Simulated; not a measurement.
# Sc3Re: what a guessed cell relaxes into, part 3 of 4

The task: take a trial cell of Sc3Re to zero force and stress.

DFT PBE, scalar-relativistic, plane waves, PAW. The steps go on from the part before.

## (6) Final relaxation

The end of the coarse run is made exact in the group found at a tolerance of 0.06 Å and reduced to its primitive cell.

File input.yaml:

```yaml
crystal:
  lattice:
    - [5.7673172667, 0.0, 0.0]
    - [-2.8836586333, 4.9946432646, 0.0]
    - [0.0, 0.0, 2.8178567024]
  atoms:
    - { symbol: Sc, position: [0.5, 0.0, 0.5] }
    - { symbol: Sc, position: [0.0, 0.5, 0.5] }
    - { symbol: Sc, position: [0.5, 0.5, 0.5] }
    - { symbol: Re, position: [0.0, 0.0, 0.5] }
basis:
  ecutwfc: 420
kpoints:
  mp_grid: { grid: [12, 12, 16] }
hamiltonian:
  xc: pbe
scf:
  occupations: { method: gaussian, width: 0.1 }
output:
  forces: true
  stress: true
  eigenvalues: true
  write_density: true
  write_potential: true
  elf: true
  volumetric_format: npy
relax:
  adjacent_minimum: "off"
  f_tol: 0.01
  max_steps: 80
  cell: { stress_tol: 0.05 }
```

Started as:

```sh
$ dft run input.yaml --threads 1 --pin off --max-ram 2560MiB --backend cpu --events-out ev --progress --plain --runs-dir out
```

What it wrote:

```text
Warning: RAYON_NUM_THREADS=1 ignored (pool sized by the plan → 1); use --threads N
Engine: dft, aarch64-unknown-linux-gnu
Pseudopotentials: kind: paw
Pseudopotential: Sc, paw, valence charge 11, recommended cutoff 420 eV (normal), Sc.paw
Pseudopotential: Re, paw, valence charge 15, recommended cutoff 420 eV (normal), Re.paw
Functional definition: PBE
  parameter kappa = 0.804
  parameter beta = 0.06672455060314922
  exchange = pbe_x(kappa = kappa, mu = beta*pi^2/3)
  correlation = pbe_c(beta = beta)
Crystal: 4 atoms, lattice volume = 81.170 Å³
Basis set: ecut = 420 eV, 1605 PW (Γ), exchange–correlation on 80×80×40 points (8 copies of the dense FFT grid, shifted against one another)
Bands: 29, of which v1, the nominal top of the filled ones, is band 24 counted from 1 (23 counted from 0)
Symmetry: 24 space group operations
Space group: P6/mmm (ITA 191), of the structure as read, at distance tolerance 4.3e-5 Å
k-points: 171 of 2304
Non-local potential: Sc, projectors of the file, l = 0: 3, l = 1: 2, l = 2: 3, l = 3: 1
Non-local potential: Re, projectors of the file, l = 0: 3, l = 1: 2, l = 2: 2, l = 3: 1
PAW form: soft (Blöchl's): semilocal exchange-correlation on the pseudo side does not see the compensation charge
PAW one-centre angular grid: Sc, 590 points (default); XC on 64 Gauss nodes
PAW one-centre angular grid: Re, 590 points (default); XC on 64 Gauss nodes
Initial density: superposition of atomic densities (neutral atoms: chi_scale 0, normalization atom), corrected by the library's trained network
Initial wavefunctions: pseudopotential atomic-orbital guess
Functional: x = pbe(κ = 0.804, μ = 0.2195149727645171), c = pbe(β = 0.06672455060314922)
SCF iter   1: F=—  HF=-17273.713871 eV  |F-HF|=—  |Δ(HF+E_count)|=         —  Δρ=6.84e-3  dr2=2.71e-2  ethr=1.77e-3  ⟨swp⟩=4.3  Hψ=16708  notcnv=0
preconditioner: auto → Kerker (q_TF=auto, 2.500 Å⁻¹)  [metal: Δε(μ)=0.006 eV  Ē_g=2.946 eV  σ=0.100 eV  W_gap=0.03  n_scr=14 (ndim 8)  ℏωp=16.5 eV  f_vac=0.000  D(μ)=2.38/eV (n_scr^D=14)]
SCF iter   2: F=—  HF=-17273.711827 eV  |F-HF|=—  |Δ(HF+E_count)|=   2.04e-3  Δρ=3.66e-3  dr2=7.75e-3  ethr=5.64e-5  ⟨swp⟩=1.1  Hψ=6365  notcnv=0  defer=2
SCF iter   3: F=—  HF=-17273.711429 eV  |F-HF|=—  |Δ(HF+E_count)|=   3.98e-4  Δρ=5.09e-4  dr2=2.11e-4  ethr=1.62e-5  ⟨swp⟩=2.4  Hψ=7146  notcnv=0  defer=2
SCF iter   4: F=—  HF=-17273.711452 eV  |F-HF|=—  |Δ(HF+E_count)|=   2.25e-5  Δρ=1.06e-4  dr2=7.98e-6  ethr=4.40e-7  ⟨swp⟩=2.3  Hψ=6374  notcnv=0  defer=2
SCF iter   5: F=—  HF=-17273.711404 eV  |F-HF|=—  |Δ(HF+E_count)|=   4.78e-5  Δρ=2.52e-5  dr2=4.90e-7  ethr=1.66e-8  ⟨swp⟩=2.3  Hψ=8192  notcnv=0  defer=2
SCF iter   6: F=-17273.711404 eV  HF=-17273.711404 eV  |F-HF|=9.34e-9  |Δ(HF+E_count)|=   1.26e-8  Δρ=5.34e-6  dr2=2.84e-8  ethr=2.08e-10  ⟨swp⟩=9.4  Hψ=30119  notcnv=0
SCF 1 converged in 6 iterations: F = -17273.711404 eV  dr2 = 2.84e-8
relax step   1: F+E_penalty+E_count = -17273.71140415 eV  Δ(F+E_penalty+E_count) = +0.000e0 eV  max|allowed force component| = 2.892e-30 eV/Å  Δτ_max = 0.0000 Å  P = +0.132 GPa  Ω = 81.170 Å³  (6 SCF iters, dr2 threshold 1.00e-7 eV, accepted)
Crystal: 4 atoms, lattice volume = 81.394 Å³
Initial density: handed on by an earlier stage of this run
Initial wavefunctions: those handed on with the density
iter 1 solved again at ethr=6.05e-6 eV; its pass at ethr=3.10e-3 eV (dr2=2.90e-3 eV) is discarded
SCF iter   1: F=—  HF=-17273.711987 eV  |F-HF|=—  |Δ(HF+E_count)|=         —  Δρ=1.68e-3  dr2=3.08e-3  ethr=6.05e-6  ⟨swp⟩=1.8  Hψ=26295  notcnv=0
preconditioner: auto → Kerker (q_TF=auto, 2.498 Å⁻¹)  [metal: Δε(μ)=0.003 eV  Ē_g=2.910 eV  σ=0.100 eV  W_gap=0.02  n_scr=14 (ndim 8)  ℏωp=16.5 eV  f_vac=0.000  D(μ)=2.43/eV (n_scr^D=14)]
SCF iter   2: F=—  HF=-17273.711446 eV  |F-HF|=—  |Δ(HF+E_count)|=   5.41e-4  Δρ=9.76e-4  dr2=1.09e-3  ethr=6.05e-6  ⟨swp⟩=1.0  Hψ=4961  notcnv=0
SCF iter   3: F=—  HF=-17273.711127 eV  |F-HF|=—  |Δ(HF+E_count)|=   3.19e-4  Δρ=1.45e-4  dr2=2.11e-5  ethr=2.26e-6  ⟨swp⟩=2.4  Hψ=6844  notcnv=0
SCF iter   4: F=—  HF=-17273.711079 eV  |F-HF|=—  |Δ(HF+E_count)|=   4.85e-5  Δρ=3.95e-5  dr2=1.21e-6  ethr=4.40e-8  ⟨swp⟩=2.1  Hψ=5701  notcnv=0
iter 5 did not close the SCF: its close was put off for the readings that it lacked (scf_convergence_deferred on its scf_iter line)
SCF iter   5: F=-17273.711079 eV  HF=-17273.711079 eV  |F-HF|=5.27e-9  |Δ(HF+E_count)|=   3.50e-8  Δρ=7.60e-6  dr2=3.93e-8  ethr=2.52e-9  ⟨swp⟩=2.3  Hψ=6687  notcnv=0
SCF iter   6: F=-17273.711079 eV  HF=-17273.711079 eV  |F-HF|=4.00e-10  |Δ(HF+E_count)|=   7.71e-9  Δρ=1.52e-6  dr2=1.26e-9  ethr=8.18e-11  ⟨swp⟩=5.2  Hψ=26794  notcnv=0
SCF 2 converged in 6 iterations: F = -17273.711079 eV  dr2 = 1.26e-9
relax step   2: F+E_penalty+E_count = -17273.71107855 eV  Δ(F+E_penalty+E_count) = +3.256e-4 eV  max|allowed force component| = 7.626e-30 eV/Å  Δτ_max = 0.0000 Å  P = -0.324 GPa  Ω = 81.394 Å³  energy of the carried Pulay correction = -5.275e-5 eV  (6 SCF iters, dr2 threshold 4.00e-7 eV, rejected (line search))
Crystal: 4 atoms, lattice volume = 81.200 Å³
iter 1 solved again at ethr=2.38e-6 eV; its pass at ethr=3.10e-3 eV (dr2=1.14e-3 eV) is discarded
SCF iter   1: F=—  HF=-17273.713826 eV  |F-HF|=—  |Δ(HF+E_count)|=         —  Δρ=9.41e-4  dr2=1.09e-3  ethr=2.38e-6  ⟨swp⟩=1.7  Hψ=25462  notcnv=0
preconditioner: auto → Kerker (q_TF=auto, 2.499 Å⁻¹)  [metal: Δε(μ)=0.009 eV  Ē_g=2.922 eV  σ=0.100 eV  W_gap=0.05  n_scr=14 (ndim 8)  ℏωp=16.5 eV  f_vac=0.000  D(μ)=2.43/eV (n_scr^D=14)]
SCF iter   2: F=—  HF=-17273.713654 eV  |F-HF|=—  |Δ(HF+E_count)|=   1.72e-4  Δρ=5.37e-4  dr2=3.47e-4  ethr=2.27e-6  ⟨swp⟩=1.0  Hψ=4965  notcnv=0
SCF iter   3: F=—  HF=-17273.713558 eV  |F-HF|=—  |Δ(HF+E_count)|=   9.65e-5  Δρ=8.75e-5  dr2=8.59e-6  ethr=7.23e-7  ⟨swp⟩=2.2  Hψ=6368  notcnv=0
SCF iter   4: F=—  HF=-17273.713507 eV  |F-HF|=—  |Δ(HF+E_count)|=   5.06e-5  Δρ=2.23e-5  dr2=3.66e-7  ethr=1.79e-8  ⟨swp⟩=2.1  Hψ=5960  notcnv=0
SCF iter   5: F=—  HF=-17273.713508 eV  |F-HF|=—  |Δ(HF+E_count)|=   1.16e-6  Δρ=3.97e-6  dr2=1.20e-8  ethr=7.62e-10  ⟨swp⟩=2.5  Hψ=7304  notcnv=0
SCF iter   6: F=—  HF=-17273.713508 eV  |F-HF|=—  |Δ(HF+E_count)|=   2.05e-9  Δρ=8.16e-7  dr2=3.74e-10  ethr=2.50e-11  ⟨swp⟩=2.4  Hψ=6602  notcnv=0
SCF iter   7: F=-17273.713508 eV  HF=-17273.713508 eV  |F-HF|=7.28e-12  |Δ(HF+E_count)|=  1.02e-10  Δρ=1.73e-7  dr2=2.59e-11  ethr=1.00e-12  ⟨swp⟩=5.6  Hψ=20284  notcnv=0
the search or the solves at the SCF's close seem to have found levels that the self-consistency loop had missed (the run counts 3). By its estimate they hold under 1e-12 electrons; where the run keeps them, the occupations were computed again with them
SCF 3 converged in 7 iterations: F = -17273.713508 eV  dr2 = 2.59e-11
relax step   3: F+E_penalty+E_count = -17273.71350829 eV  Δ(F+E_penalty+E_count) = -2.104e-3 eV  max|allowed force component| = 1.733e-29 eV/Å  Δτ_max = 0.0000 Å  P = -0.008 GPa  Ω = 81.200 Å³  energy of the carried Pulay correction = -1.841e-6 eV  (7 SCF iters, accepted)
Crystal: 4 atoms, lattice volume = 81.182 Å³
Basis set: ecut = 420 eV, 1581 PW (Γ), exchange–correlation on 80×80×40 points (8 copies of the dense FFT grid, shifted against one another)
iter 1 solved again at ethr=1.59e-8 eV; its pass at ethr=3.10e-3 eV (dr2=7.62e-6 eV) is discarded
SCF iter   1: F=—  HF=-17273.713577 eV  |F-HF|=—  |Δ(HF+E_count)|=         —  Δρ=7.90e-5  dr2=8.83e-6  ethr=1.59e-8  ⟨swp⟩=2.1  Hψ=24896  notcnv=0
preconditioner: auto → Kerker (q_TF=auto, 2.500 Å⁻¹)  [metal: Δε(μ)=0.007 eV  Ē_g=2.923 eV  σ=0.100 eV  W_gap=0.04  n_scr=14 (ndim 8)  ℏωp=16.5 eV  f_vac=0.000  D(μ)=2.42/eV (n_scr^D=14)]
SCF iter   2: F=—  HF=-17273.713530 eV  |F-HF|=—  |Δ(HF+E_count)|=   4.76e-5  Δρ=4.25e-5  dr2=2.27e-6  ethr=1.59e-8  ⟨swp⟩=1.1  Hψ=4980  notcnv=0
SCF iter   3: F=—  HF=-17273.713529 eV  |F-HF|=—  |Δ(HF+E_count)|=   5.60e-7  Δρ=8.38e-6  dr2=9.07e-8  ethr=4.72e-9  ⟨swp⟩=1.2  Hψ=5033  notcnv=0
iter 4 did not close the SCF: its close was put off for the readings that it lacked (scf_convergence_deferred on its scf_iter line)
SCF iter   4: F=-17273.713529 eV  HF=-17273.713529 eV  |F-HF|=1.04e-9  |Δ(HF+E_count)|=   2.72e-8  Δρ=2.06e-6  dr2=4.03e-9  ethr=1.89e-10  ⟨swp⟩=1.5  Hψ=5128  notcnv=0
iter 5 did not close the SCF: its close was put off for the readings that it lacked (scf_convergence_deferred on its scf_iter line)
SCF iter   5: F=-17273.713529 eV  HF=-17273.713529 eV  |F-HF|=2.18e-11  |Δ(HF+E_count)|=  3.31e-10  Δρ=4.76e-7  dr2=1.60e-10  ethr=8.39e-12  ⟨swp⟩=2.0  Hψ=5840  notcnv=0
SCF iter   6: F=-17273.713529 eV  HF=-17273.713529 eV  |F-HF|=1.09e-11  |Δ(HF+E_count)|=  1.46e-11  Δρ=9.47e-8  dr2=4.80e-12  ethr=1.00e-12  ⟨swp⟩=4.2  Hψ=20690  notcnv=0
SCF 4 converged in 6 iterations: F = -17273.713529 eV  dr2 = 4.80e-12
relax step   4: F+E_penalty+E_count = -17273.71352901 eV  Δ(F+E_penalty+E_count) = -2.073e-5 eV  max|allowed force component| = 7.573e-29 eV/Å  Δτ_max = 0.0000 Å  P = +0.002 GPa  Ω = 81.182 Å³  energy of the carried Pulay correction = +4.340e-6 eV  (6 SCF iters, accepted)
Initial wavefunctions: pseudopotential atomic-orbital guess (no wavefunctions were taken with the density)
iter 1 solved again at ethr=1.29e-7 eV; its pass at ethr=3.10e-3 eV (dr2=6.17e-5 eV) is discarded
SCF iter   1: F=—  HF=-17273.713570 eV  |F-HF|=—  |Δ(HF+E_count)|=         —  Δρ=1.20e-5  dr2=1.46e-8  ethr=1.29e-7  ⟨swp⟩=3.2  Hψ=29568  notcnv=0
eigensolver tolerance schedule: the retry pair's looser diagonalisation over-reported the residual by 4232.51 of it (diagonalisation noise at 0.21 of the residual, at the tolerance the schedule requests for it); recorded, not acted on — ethr = c·dr2/N_el stays at c = 1.0e-1
preconditioner: auto → Kerker (q_TF=auto, 2.500 Å⁻¹)  [metal: Δε(μ)=0.006 eV  Ē_g=2.923 eV  σ=0.100 eV  W_gap=0.03  n_scr=14 (ndim 8)  ℏωp=16.5 eV  f_vac=0.000  D(μ)=2.42/eV (n_scr^D=14)]
SCF iter   2: F=—  HF=-17273.713525 eV  |F-HF|=—  |Δ(HF+E_count)|=   4.55e-5  Δρ=6.27e-6  dr2=3.84e-9  ethr=3.04e-11  ⟨swp⟩=2.2  Hψ=9116  notcnv=0
SCF iter   3: F=—  HF=-17273.713525 eV  |F-HF|=—  |Δ(HF+E_count)|=   1.25e-8  Δρ=8.24e-7  dr2=4.53e-10  ethr=7.99e-12  ⟨swp⟩=2.0  Hψ=8964  notcnv=0
SCF iter   4: F=—  HF=-17273.713525 eV  |F-HF|=—  |Δ(HF+E_count)|=  1.27e-10  Δρ=2.12e-7  dr2=5.52e-11  ethr=1.00e-12  ⟨swp⟩=1.5  Hψ=5106  notcnv=0
iter 5 did not close the SCF: its close was put off for the readings that it lacked (scf_convergence_deferred on its scf_iter line)
SCF iter   5: F=-17273.713525 eV  HF=-17273.713525 eV  |F-HF|=3.64e-12  |Δ(HF+E_count)|=  1.09e-11  Δρ=2.72e-8  dr2=5.21e-13  ethr=1.00e-12  ⟨swp⟩=1.0  Hψ=4959  notcnv=0
iter 6 did not close the SCF: its close was put off for the readings that it lacked (scf_convergence_deferred on its scf_iter line)
SCF iter   6: F=-17273.713525 eV  HF=-17273.713525 eV  |F-HF|=3.64e-12  |Δ(HF+E_count)|=  7.28e-12  Δρ=6.35e-9  dr2=7.99e-14  ethr=1.00e-12  ⟨swp⟩=1.0  Hψ=4959  notcnv=0
iter 7 did not close the SCF: its close was put off for the readings that it lacked (scf_convergence_deferred on its scf_iter line)
SCF iter   7: F=-17273.713525 eV  HF=-17273.713525 eV  |F-HF|=7.28e-12  |Δ(HF+E_count)|=  3.64e-12  Δρ=1.43e-9  dr2=4.15e-15  ethr=1.00e-12  ⟨swp⟩=1.0  Hψ=4959  notcnv=0
iter 8 did not close the SCF: its close was put off for the readings that it lacked (scf_convergence_deferred on its scf_iter line)
SCF iter   8: F=-17273.713525 eV  HF=-17273.713525 eV  |F-HF|=7.28e-12  |Δ(HF+E_count)|=  3.64e-12  Δρ=2.79e-10  dr2=1.02e-16  ethr=1.00e-12  ⟨swp⟩=1.0  Hψ=4959  notcnv=0
SCF iter   9: F=-17273.713525 eV  HF=-17273.713525 eV  |F-HF|=3.64e-12  |Δ(HF+E_count)|=  7.28e-12  Δρ=5.98e-11  dr2=2.82e-18  ethr=1.00e-12  ⟨swp⟩=1.2  Hψ=10630  notcnv=0
SCF 5 converged in 9 iterations: F = -17273.713525 eV  dr2 = 2.82e-18
relax step   5: F+E_penalty+E_count = -17273.71352459 eV  Δ(F+E_penalty+E_count) = +4.419e-6 eV  max|allowed force component| = 9.782e-29 eV/Å  Δτ_max = 0.0000 Å  P = +0.002 GPa  Ω = 81.182 Å³  stress off target by 2.68e-3 GPa  SCF on the basis re-selected at this cell (its energy is not comparable with the rows above)  (9 SCF iters)
basis re-selected at this cell: Δ(F+E_penalty+E_count) = +4.419e-6 eV, ΔP = -0.000 GPa vs the last step (what re-selecting the basis moved, of the pressure what is left beyond the Pulay correction that the steps carried, after the strain that the cell walked since its last selection, with what the two solves' SCF thresholds leave and, on support functions, any second-order correction that the steps lacked; it is no measure of the basis error at this ecutwfc). This SCF's stress stands 2.68e-3 GPa from its target on what of the cell is left free (relax.cell.stress_tol is 5.00e-2 GPa) and its largest allowed force component is 9.78e-29 eV/Å (relax.f_tol is 1.00e-2 eV/Å): within both
SCF converged after 9 iterations
Free energy (F): -17273.713525 eV
Harris-Foulkes:  -17273.713525 eV  (|F-HF|=3.64e-12)
Internal energy: -17273.701411 eV  (E = F + TS)
E sigma→0 (E₀):  -17273.707468 eV
Entropy (-TS):   -0.012114 eV (-3.028 meV/atom)
Fermi energy:    12.703756 eV
--- Per-component energies (eV) ---
  E_band       = -616.700911
  E_kinetic    = 1323.583533
  E_local      = -3495.717699  (includes V_loc(G=0)·N_el)
  E_nonlocal   = 305.207423
  E_hartree    = 1217.671625
  E_xc         = -715.736634
  E_vxc        = -690.165852  (∫ρ·V_xc dr)
  E_paw        = -11527.850088  (= ΣΔE_a)
  E_vpaw       = -494.951523  (= ΣTr[D̂ρ^β])
  E_aug_tail   = -0.000045  (compensation charges beyond the density's cutoff)
  E_ewald      = -4380.859527
  E_smearing   = -0.012114  (= −TS)
  E_closure    = -0.000000  (closes the sum)
  Σ components = -17273.713525   (vs F -17273.713525, Δ=0.00e0)
--- Forces (eV/Å), atoms counted from 1 ---
  atom   1  Sc     0.00000000     0.00000000     0.00000000
  atom   2  Sc     0.00000000    -0.00000000     0.00000000
  atom   3  Sc    -0.00000000    -0.00000000     0.00000000
  atom   4  Re     0.00000000     0.00000000     0.00000000
  max |Σ_I F_I| component: 1.47e-28 eV/Å
--- Stress (GPa, compression-positive) ---
        0.001069       0.000000       0.000000
       -0.000000       0.001069      -0.000000
        0.000000      -0.000000       0.002682
  P = ⅓ Tr σ = 0.0016 GPa (0.016 kbar)
--- Band table (eV; the first three rows and the last of 171) ---
  k-point 0: bands = ["-66.6007", "-36.4589", "-36.3325", "-36.3325", "-28.4067", "-28.4067", "-28.3370", "-15.5434", "-15.1853", "-15.1853", "-14.7710", "-14.7490", "-14.6890", "-14.6890", "-14.6694", "-14.6694", "6.6263", "9.7021", "9.9588", "9.9588", "10.4447", "12.3007", "12.7955", "12.7955", "13.4707", "13.4707", "13.6160", "14.0836", "14.0836"]
  k-point 1: bands = ["-66.5996", "-36.4545", "-36.3283", "-36.3283", "-28.4046", "-28.4046", "-28.3572", "-15.5383", "-15.1811", "-15.1811", "-14.8045", "-14.7459", "-14.7199", "-14.7199", "-14.6665", "-14.6665", "6.7285", "9.8342", "10.0047", "10.0047", "10.4927", "12.3773", "12.9194", "12.9194", "12.9530", "12.9530", "13.3698", "14.1032", "14.1032"]
  k-point 2: bands = ["-66.5964", "-36.4418", "-36.3164", "-36.3164", "-28.4142", "-28.3989", "-28.3989", "-15.5238", "-15.1689", "-15.1689", "-14.8990", "-14.8072", "-14.8072", "-14.7370", "-14.6582", "-14.6582", "7.0225", "10.1345", "10.1345", "10.2161", "10.6355", "12.2264", "12.2264", "12.6050", "12.8546", "13.2854", "13.2854", "14.1602", "14.1602"]
  k-point 170: bands = ["-66.5710", "-36.2820", "-36.2820", "-36.2209", "-28.8491", "-28.3498", "-28.3498", "-15.5365", "-15.5365", "-15.4645", "-15.0987", "-15.0987", "-14.9848", "-14.7868", "-14.7868", "-14.7033", "10.1754", "10.1754", "11.2747", "11.4514", "11.7902", "11.7902", "12.2025", "12.2025", "13.3755", "13.3755", "14.0439", "14.2888", "14.2888"]
--- Relaxed structure (4 steps of the walk, 3 accepted, 1 SCFs on fresh bases) ---
  F+E_penalty+E_count = -17273.71352459 eV   max|allowed force component| = 9.782e-29 eV/Å   (the final SCF, on the basis selected at the relaxed cell)
  cell:  # Å, volume = 81.1822 Å³
    - [5.781832808210801, -2.894025056413674e-11, 0.0]
    - [-2.8909164040803375, 5.007214092359344, 0.0]
    - [0.0, 0.0, 2.8041352221032545]
  atoms:
    - { symbol: Sc, position: [0.4999999999999999, -4.0389678347315804e-28, 0.49999999999999994] }
    - { symbol: Sc, position: [0.0, 0.5, 0.49999999999999994] }
    - { symbol: Sc, position: [0.5, 0.5000000000000001, 0.49999999999999994] }
    - { symbol: Re, position: [6.224930286318833e-37, -1.255205401505714e-36, 0.49999999999999994] }
```

Wall time 1.8 min (1 thread of Arm Neoverse V2, shared host); peak memory 0.59 GiB.

Relaxation path:

```csv
step,E - E(step 1) (eV/cell),largest force component (eV/Å),pressure (GPa),volume (Å³)
1,0.0000,0.0000,0.13,81.17
2,0.0003,0.0000,-0.32,81.39
3,-0.0021,0.0000,-0.01,81.20
4,-0.0021,0.0000,0.00,81.18
5,-0.0021,0.0000,0.00,81.18
```

Step 1 is the start. Step 5 repeats the geometry before it on a plane-wave basis chosen anew for that cell, so its energy need not be comparable with the rows above. Step 2 was tried and not accepted.

|  | before | after | change |
| --- | --- | --- | --- |
| a (Å) | 5.767 | 5.782 | +0.3 % |
| b (Å) | 5.767 | 5.782 | +0.3 % |
| c (Å) | 2.818 | 2.804 | -0.5 % |
| volume (Å³/atom) | 20.29 | 20.30 | 0.0 % |
| shortest distance (Å) | 2.818 | 2.804 | -0.5 % |
| space group (0.01 Å) | P6/mmm | P6/mmm | same |

Forces and stress were held to the start's 24 operations: a distortion of lower symmetry was not tested.

Density in a lattice plane of the grid's cell (edges 5.78 and 5.78 Å, at 0.500 of the third edge), which holds Sc and Re.

Values in e/Å³, 12 rows by 12 columns:
```
5.38 1.78 0.38 0.22 0.94 4.55 4.55 1.02 0.23 0.36 1.60 5.28
0.97 0.38 0.20 0.17 0.44 0.99 0.49 0.17 0.20 0.36 0.91 1.60
0.28 0.22 0.17 0.15 0.20 0.20 0.15 0.17 0.22 0.28 0.36 0.36
0.54 0.94 0.44 0.20 0.18 0.20 0.49 0.97 0.49 0.22 0.20 0.23
4.73 4.55 0.99 0.20 0.20 1.01 4.55 4.68 0.97 0.17 0.17 1.02
7.43 4.55 0.49 0.15 0.49 4.55 7.38 4.55 0.49 0.15 0.49 4.55
4.73 1.02 0.17 0.17 0.97 4.68 4.55 1.01 0.20 0.20 0.99 4.55
0.54 0.23 0.20 0.22 0.49 0.97 0.49 0.20 0.18 0.20 0.44 0.94
0.28 0.36 0.36 0.28 0.22 0.17 0.15 0.20 0.20 0.15 0.17 0.22
0.97 1.60 0.91 0.36 0.20 0.17 0.49 0.99 0.44 0.17 0.20 0.38
5.38 5.28 1.60 0.36 0.23 1.02 4.55 4.55 0.94 0.22 0.38 1.78
6.58 5.38 0.97 0.28 0.54 4.73 7.43 4.73 0.54 0.28 0.97 5.38
```
Columns run along the first of these edges and rows up along the second, over one cell in 12 and 12 even steps from the bottom left corner. Atoms in the plane (fractional): Sc at (0.50, 0.00), Sc at (0.00, 0.50), Sc at (0.50, 0.50), Re at (0.00, 1.00).

ELF in the same plane.

Ten even steps from ' ' (0.08) to '@' (0.73):
```
##@@%%**==++::..++@@%%==++%%@@==..--++==**@@@@##
@@%%++++**++....++@@@@@@@@##--  --++++==**@@@@@@
**++++****--    --**%%##==..  ::++**++==++##%%##
==++++++--..      ::::..    ..--++++++======++==
==--::..      ..::::::..      ..::--==++++++++++
........    ..==++++--..    ........::++****==::
++####**--..::++**==..::==**####--....==++--..::
@@@@@@@@**..::==--..==%%@@@@@@@@++..  ::..  --%%
++==%%@@++  ......==@@%%++==%%@@==        --%%%%
  --%%##::      ::%%@@==  ==@@%%::      ::##%%--
++%%%%--        ==@@%%==++%%@@==......  ++@@%%==
@@%%--  ..::  ..++@@@@@@@@%%==..--==::..**@@@@@@
++::..--++==....--####**==::..==**++::..--**####
..::==****++::........    ..--++++==..    ......
==++++++++++==--::..      ..::::::..      ..::--
====++======++++++--..    ..::::      ..--++++++
**##%%##++==++**++::  ..==##%%**--    --****++++
@@@@@@@@**==++++--  --##@@@@@@@@++....++**++++%%
####@@@@**==++--..==@@%%++==%%@@++..::++==**%%@@
--**@@%%++====..--@@@@--  --@@@@--..====++%%@@**
```
Columns run along the first of these edges and rows up along the second, over one cell in 24 and 20 even steps from the bottom left corner. Atoms in the plane (fractional): Sc at (0.50, 0.00), Sc at (0.00, 0.50), Sc at (0.50, 0.50), Re at (0.00, 1.00).

Both are smooth fields of the valence electrons: close to the nuclei they are not physical.

The highest ELF values outside the cores: 0.79 between the atoms, 2.1 Å from Sc.

[end of part 3 of 4]
